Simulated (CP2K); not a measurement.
# GeH4S (Ge(SH)H3) at MNDO

Aim: the energy difference between two shapes of GeH4S (Ge(SH)H3) at MNDO, from 2 runs. 

Program for the calculation: CP2K 2026.2.

2 further runs of the same task are left out: 1 that didn't finish, 1 set aside as unsound or not needed.

### Step 1. The structure to begin with

The species is GeH4S (6 atoms), meant as a singlet with charge 0. As SMILES, `[H][Ge]([H])([H])[SH]`. Geometry: a GFN2-xTB relaxation, a rough one for these elements and not checked as a minimum.

Bond lengths: Ge1–S2 2.194 Å, S2–H3 1.327 Å, Ge1–H4 1.492 Å, Ge1–H5 1.501 Å, Ge1–H6 1.501 Å. Angles: Ge1–S2–H3 94.3°, S2–Ge1–H4 107.2°, S2–Ge1–H5 110.9°, S2–Ge1–H6 110.5°, H4–Ge1–H5 109.9°, H4–Ge1–H6 109.6°, H5–Ge1–H6 108.7°.

### Step 2. A single-point energy at MNDO

Input file calc.inp:

```
&GLOBAL
  PROJECT_NAME calc
  RUN_TYPE ENERGY
  PRINT_LEVEL MEDIUM
&END
&FORCE_EVAL
  METHOD QUICKSTEP
  &DFT
    ! Quickstep
    &QS
      METHOD MNDO
      EPS_DEFAULT 1.0E-10
      &SE
        &COULOMB
          CUTOFF [angstrom] 50
          RC_RANGE [angstrom] 0
        &END
        &EXCHANGE
          CUTOFF [angstrom] 50
          RC_RANGE [angstrom] 0
        &END
      &END
    &END
    ! cluster boundary conditions
    &POISSON
      PERIODIC NONE
      POISSON_SOLVER ANALYTIC
    &END
    ! SCF settings
    &SCF
      SCF_GUESS ATOMIC
      EPS_SCF 1.0E-06
      MAX_SCF 40
      &OT
        MINIMIZER CG
        PRECONDITIONER FULL_ALL
      &END
      &OUTER_SCF
        EPS_SCF 1.0E-06
        MAX_SCF 8
      &END
    &END
    &PRINT
      &MOMENTS
        PERIODIC F
        REFERENCE COM
        MAX_MOMENT 1
      &END
      &MO_CUBES
        NLUMO 3
        NHOMO -1
        WRITE_CUBE F
      &END
      &HIRSHFELD OFF
      &END
    &END
  &END
  &SUBSYS
    ! box in angstrom
    &CELL
      ABC 10.7 10.4 10.9
      PERIODIC NONE
    &END
    &COORD
      Ge     0.201110    -0.010780    -0.503070
      S      0.260440     0.021500     1.690160
      H     -1.059390     0.053950     1.826060
      H      1.614000    -0.023310    -0.982370
      H     -0.508420     1.199120    -1.038330
      H     -0.507750    -1.240490    -0.992450
    &END
    &TOPOLOGY
      &CENTER_COORDINATES
      &END
    &END
  &END
&END
```

Command:

```
$ OMP_NUM_THREADS=1 cp2k.psmp -i calc.inp > calc.out 2>&1
```

Output, cut to the lines that bear on the results:

```text
CP2K| version string:                                       CP2K version 2026.2
[...]
 GLOBAL| Method name                                                        CP2K
[...]
 GLOBAL| Run type                                                         ENERGY
[...]
                             - Atoms:                                          6
[...]
                             - Spherical basis functions:                     12
[...]
 Number of electrons:                                                         14
[...]
     1 OT CG       0.15E+00    0.0     0.37219232       -11.6538251774 -1.17E+01
[...]
    40 OT CG       0.11E+00    0.0     0.00000072       -13.4114340417 -6.00E-12
  *** SCF run converged in    40 steps ***
  Core-core repulsion energy [eV]:                            413.05385403021518
  Core Hamiltonian energy [eV]:                              -557.95202924879004
  Two-electron integral energy [eV]:                         -440.09100911642747
  Electronic energy [eV]:                                    -777.99753380700383
  Total energy [eV]:                                         -364.94367977678860
  Atomic reference energy [eV]:                               365.68432683558120
  Heat of formation [kcal/mol]:                                17.07972827906682
[...]
 SE_DIPOLE| Moment [Debye]          1.28207695      -0.01917934       2.04462045
 SE_DIPOLE| Derivative [a.u.]       0.00000000       0.00000000       0.00000000
 *** WARNING in qs_scf_post_se.F:140 :: Printing of MO cube files not ***
 *** implemented for Semi-Empirical method.                           ***
 ENERGY| Total FORCE_EVAL ( QS ) energy [hartree]            -13.411434041744233
[...]
```

Run time: 0.94 s. Hardware: 1 thread of Arm Neoverse N1, shared host; peak memory 0.14 GiB.

### Step 3. The distorted shape at the same level

Input file mol.inp:

```
&GLOBAL
  PROJECT mol
  RUN_TYPE ENERGY
  PRINT_LEVEL MEDIUM
&END GLOBAL

&FORCE_EVAL
  METHOD Quickstep
  &DFT
    &QS
      METHOD MNDO
      EPS_DEFAULT 1.0E-10
      &SE
        &COULOMB
          CUTOFF [angstrom] 50
          RC_RANGE [angstrom] 0
        &END COULOMB
        &EXCHANGE
          CUTOFF [angstrom] 50
          RC_RANGE [angstrom] 0
        &END EXCHANGE
      &END SE
    &END QS
    &POISSON
      PERIODIC NONE
      POISSON_SOLVER ANALYTIC
    &END POISSON
    &SCF
      SCF_GUESS ATOMIC
      EPS_SCF 1.0E-06
      MAX_SCF 40
      &OT
        MINIMIZER CG
        PRECONDITIONER FULL_ALL
      &END OT
      &OUTER_SCF
        EPS_SCF 1.0E-06
        MAX_SCF 8
      &END OUTER_SCF
    &END SCF
    &PRINT
      &MOMENTS
        PERIODIC F
        REFERENCE COM
        MAX_MOMENT 1
      &END MOMENTS
      &MO_CUBES
        NLUMO 3
        NHOMO -1
        WRITE_CUBE F
      &END MO_CUBES
      &HIRSHFELD OFF
      &END HIRSHFELD
    &END PRINT
  &END DFT
  &SUBSYS
    &CELL
      ABC 10.7 10.4 10.9
      PERIODIC NONE
    &END CELL
    &COORD
      Ge     0.198133     0.007092    -0.461722
      S      0.261111    -0.009279     1.683402
      H     -1.071778     0.088358     1.811157
      H      1.588639    -0.033799    -0.979967
      H     -0.491443     1.180994    -1.064118
      H     -0.483617    -1.246870    -1.000776
    &END COORD
    &TOPOLOGY
      &CENTER_COORDINATES
      &END CENTER_COORDINATES
    &END TOPOLOGY
  &END SUBSYS
&END FORCE_EVAL
```

Command:

```
$ OMP_NUM_THREADS=1 cp2k.psmp -i mol.inp > mol.out 2>&1
```

Output, cut to the lines that bear on the results:

```text
CP2K| version string:                                       CP2K version 2026.2
[...]
 GLOBAL| Method name                                                        CP2K
[...]
 GLOBAL| Run type                                                         ENERGY
[...]
                             - Atoms:                                          6
[...]
                             - Spherical basis functions:                     12
[...]
 Number of electrons:                                                         14
[...]
     1 OT CG       0.15E+00    0.0     0.36933506       -11.6563925685 -1.17E+01
[...]
     5 OT CG       0.50E+00    0.0     0.00000051       -13.4076429701 -1.21E-10
  *** SCF run converged in     5 steps ***
  Core-core repulsion energy [eV]:                            415.63364881294495
  Core Hamiltonian energy [eV]:                              -557.94459051302113
  Two-electron integral energy [eV]:                         -445.05915554077507
  Electronic energy [eV]:                                    -780.47416828340863
  Total energy [eV]:                                         -364.84051947046362
  Atomic reference energy [eV]:                               365.68432683558120
  Heat of formation [kcal/mol]:                                19.45866164590866
[...]
 SE_DIPOLE| Moment [Debye]          1.34837700      -0.35940916       1.60713806
 SE_DIPOLE| Derivative [a.u.]       0.00000000       0.00000000       0.00000000
 *** WARNING in qs_scf_post_se.F:140 :: Printing of MO cube files not ***
 *** implemented for Semi-Empirical method.                           ***
 ENERGY| Total FORCE_EVAL ( QS ) energy [hartree]            -13.407642970078465
[...]
```

Run time: 1.1 s. Hardware: 1 thread of Arm Neoverse N1, shared host; peak memory 0.14 GiB.

### Step 4. What came out

Level: MNDO.

| quantity | value |
| --- | --- |
| first shape: total energy | -13.41143 Eh |
| first shape: dipole moment | 2.41 D |
| first shape: heat of formation | 17.1 kcal/mol |
| distorted shape: total energy | -13.40764 Eh |
| distorted shape: dipole moment | 2.13 D |
| distorted shape: heat of formation | 19.5 kcal/mol |
| energy change with the atoms displaced | 0.103 eV |

With the atoms displaced the energy rises by 0.10 eV (2.4 kcal/mol). The first shape isn't relaxed at this level, so the change isn't measured from a minimum.
